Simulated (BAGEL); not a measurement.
# CH3Cu (SMILES [CH3][Cu]): HF/6-31G(d) (density fitting with qzvpp-jkfit, spherical functions)

What is the vertical electron affinity of CH3Cu at HF/6-31G* (density fitting with qzvpp-jkfit, spherical functions)? 

Program for the calculation: BAGEL 1.2.2.

12 further runs of the same task are left out: 8 that didn't finish, 4 set aside as unsound or not needed. Runs told in other sessions of the task aren't counted.

## Step 1: The system as given

CH3Cu has 5 atoms, charge 0, and is taken as a singlet. As SMILES, `[CH3][Cu]`. The coordinates come from a PBE0-D4/def2-TZVP relaxation.

Bond lengths: C1–Cu2 1.901 Å, C1–H3 1.091 Å, C1–H4 1.091 Å, C1–H5 1.091 Å. Angles: Cu2–C1–H3 108.7°, Cu2–C1–H4 108.7°, Cu2–C1–H5 108.7°, H3–C1–H4 110.2°, H3–C1–H5 110.2°, H4–C1–H5 110.2°.

## Step 2: The energy at HF/6-31G(d) (density fitting with qzvpp-jkfit, spherical functions)

File input.json:

```json
{ "bagel": [

{
  "title": "molecule",
  "basis": "6-31gs.json",
  "df_basis": "qzvpp-jkfit",
  "angstrom": true,
  "geometry": [
    { "atom": "C", "xyz": [   -0.150500,   -0.011200,   -0.063800 ] },
    { "atom": "Cu", "xyz": [    1.645400,   -0.050900,    0.557400 ] },
    { "atom": "H", "xyz": [   -0.698700,   -0.835400,    0.396000 ] },
    { "atom": "H", "xyz": [   -0.148200,   -0.119400,   -1.149800 ] },
    { "atom": "H", "xyz": [   -0.598100,    0.943200,    0.218900 ] }
  ]
},
{
  "title": "hf"
},
{
  "title": "print",
  "file": "orbitals.molden",
  "orbitals": true
}

]}
```

The basis set 6-31G* is read from a file made from the Basis Set Exchange's data (not shown).

Launch:

```bash
$ BAGEL_NUM_THREADS=1 BAGEL input.json > input.out
```

What it wrote:

```text
* using 1 threads per process

  ===============================================================
  ===============================================================

  *** Geometry ***

  { "atom" : "C", "xyz" : [     -0.284404,     -0.021165,     -0.120565 ] },
  { "atom" : "Cu", "xyz" : [      3.109355,     -0.096187,      1.053333 ] },
  { "atom" : "H", "xyz" : [     -1.320352,     -1.578677,      0.748332 ] },
  { "atom" : "H", "xyz" : [     -0.280057,     -0.225633,     -2.172807 ] },
  { "atom" : "H", "xyz" : [     -1.130245,      1.782390,      0.413661 ] },

  Number of auxiliary basis functions:      393

  Since a DF basis is specified, we compute 2- and 3-index integrals:
    o Being stored without compression. Storage requirement is 0.009 GB

  Number of basis functions:       54
  Number of electrons      :       38

    * METHOD: MOLECULE                             0.11

  *** RHF ***

  === Nuclear Repulsion ===
    76.6427784355

      * DIIS with orbital gradients will be used.

  === RHF iteration (6-31gs.json) ===
      0      -1677.79503611          0.04458136           0.02
      1      -1677.26964335          0.07143673           0.02
      2      -1678.17665001          0.00503583           0.02
      3      -1678.18348150          0.00186921           0.02
      4      -1678.18466658          0.00050439           0.02
      5      -1678.18496979          0.00022521           0.02
      6      -1678.18503203          0.00009667           0.02
      7      -1678.18504719          0.00007097           0.02
      8      -1678.18505544          0.00003865           0.02
      9      -1678.18505776          0.00002343           0.02
     10      -1678.18505857          0.00000670           0.02
     11      -1678.18505862          0.00000264           0.02
     12      -1678.18505862          0.00000135           0.02
     13      -1678.18505862          0.00000058           0.02
     14      -1678.18505862          0.00000022           0.02
     15      -1678.18505862          0.00000013           0.02
     16      -1678.18505862          0.00000008           0.02
     17      -1678.18505862          0.00000002           0.02
     18      -1678.18505862          0.00000000           0.02
    * SCF iteration converged.

    * Permanent dipole moment:
           (   -1.274391,     0.028154,    -0.440821) a.u.

    * METHOD: HF                                   0.43

    * METHOD: PRINT                                0.01

  ===============================================================
```

It took 0.68 s on 1 thread of Arm Neoverse V2, shared host.

## Step 3: The doublet anion at the same level

File calc.json:

```json
{ "bagel" : [

{
  "title" : "molecule",
  "basis" : "6-31gs.json",
  "df_basis" : "qzvpp-jkfit",
  "angstrom" : "true",
  "geometry" : [
    { "atom" : "C", "xyz" : [      -0.150500,      -0.011200,      -0.063800 ] },
    { "atom" : "Cu", "xyz" : [       1.645400,      -0.050900,       0.557400 ] },
    { "atom" : "H", "xyz" : [      -0.698700,      -0.835400,       0.396000 ] },
    { "atom" : "H", "xyz" : [      -0.148200,      -0.119400,      -1.149800 ] },
    { "atom" : "H", "xyz" : [      -0.598100,       0.943200,       0.218900 ] }
  ]
},

{ "title" : "rohf", "charge" : -1, "nopen" : 1 },

{ "title" : "print", "file" : "orbitals.molden", "orbitals" : "true" }

]}
```

The basis set 6-31G* is read from a file made from the Basis Set Exchange's data (not shown).

Launch:

```bash
$ BAGEL_NUM_THREADS=1 BAGEL calc.json > calc.out
```

What it wrote:

```text
* using 1 threads per process

  ===============================================================
  ===============================================================

  *** Geometry ***

  { "atom" : "C", "xyz" : [     -0.284404,     -0.021165,     -0.120565 ] },
  { "atom" : "Cu", "xyz" : [      3.109355,     -0.096187,      1.053333 ] },
  { "atom" : "H", "xyz" : [     -1.320352,     -1.578677,      0.748332 ] },
  { "atom" : "H", "xyz" : [     -0.280057,     -0.225633,     -2.172807 ] },
  { "atom" : "H", "xyz" : [     -1.130245,      1.782390,      0.413661 ] },

  Number of auxiliary basis functions:      393

  Since a DF basis is specified, we compute 2- and 3-index integrals:
    o Being stored without compression. Storage requirement is 0.009 GB

  Number of basis functions:       54
  Number of electrons      :       38

    * METHOD: MOLECULE                             0.11

  *** Open-shell HF ***

  === Nuclear Repulsion ===
    76.6427784355

      * DIIS with orbital gradients will be used.

  === ROHF iteration (6-31gs.json) ===
      0      -1677.64188536          0.09391193           0.04
      1      -1662.72458992          0.33075480           0.03
      2      -1664.79437612          0.40997098           0.03
      3      -1675.83606676          0.19975988           0.04
      4      -1677.33357324          0.11655181           0.03
      5      -1677.86989868          0.06566721           0.03
      6      -1678.12792975          0.01944717           0.03
      7      -1678.15571272          0.00628391           0.04
      8      -1678.15874350          0.00185472           0.03
      9      -1678.15964898          0.00065947           0.03
     10      -1678.15992417          0.00026462           0.03
     11      -1678.15996974          0.00015034           0.03
     12      -1678.15999575          0.00009927           0.03
     13      -1678.16001374          0.00005262           0.03
     14      -1678.16002409          0.00002442           0.03
     15      -1678.16003599          0.00001933           0.03
     16      -1678.16003284          0.00000585           0.03
     17      -1678.16004324          0.00000603           0.03
     18      -1678.16004492          0.00000182           0.03
     19      -1678.16004585          0.00000056           0.03
     20      -1678.16004563          0.00000030           0.03
     21      -1678.16004583          0.00000017           0.03
     22      -1678.16004575          0.00000009           0.03
     23      -1678.16004580          0.00000006           0.03
     24      -1678.16004581          0.00000003           0.03
     25      -1678.16004581          0.00000001           0.03
     26      -1678.16004581          0.00000001           0.03
    * SCF iteration converged.

    * S^2 (ROHF) is 0.7500

    * Permanent dipole moment:
           (    0.952989,    -0.021084,     0.329649) a.u.

    * METHOD: ROHF                                 1.03

    * METHOD: PRINT                                0.01

  ===============================================================
```

It took 1.3 s on 1 thread of Arm Neoverse V2, shared host.

## Step 4: Results

At HF/6-31G* (density fitting with qzvpp-jkfit, spherical functions):

| quantity | value |
| --- | --- |
| singlet CH3Cu: total energy | -1678.18506 Eh |
| singlet CH3Cu: dipole moment | 3.43 D |
| singlet CH3Cu: HOMO energy | -7.85 eV |
| singlet CH3Cu: LUMO energy | 1.01 eV |
| singlet CH3Cu: HOMO–LUMO gap | 8.86 eV |
| doublet anion: total energy | -1678.16005 Eh |
| doublet anion: ⟨S²⟩ | 0.750 |
| vertical electron affinity (to the doublet anion) | -0.681 eV |

The anion lies 0.68 eV (15.7 kcal/mol) above the neutral: the electron isn't bound at this level, and such a value depends on the basis. Without diffuse functions anions come out too high. Hartree–Fock misses the correlation that binds many anions.
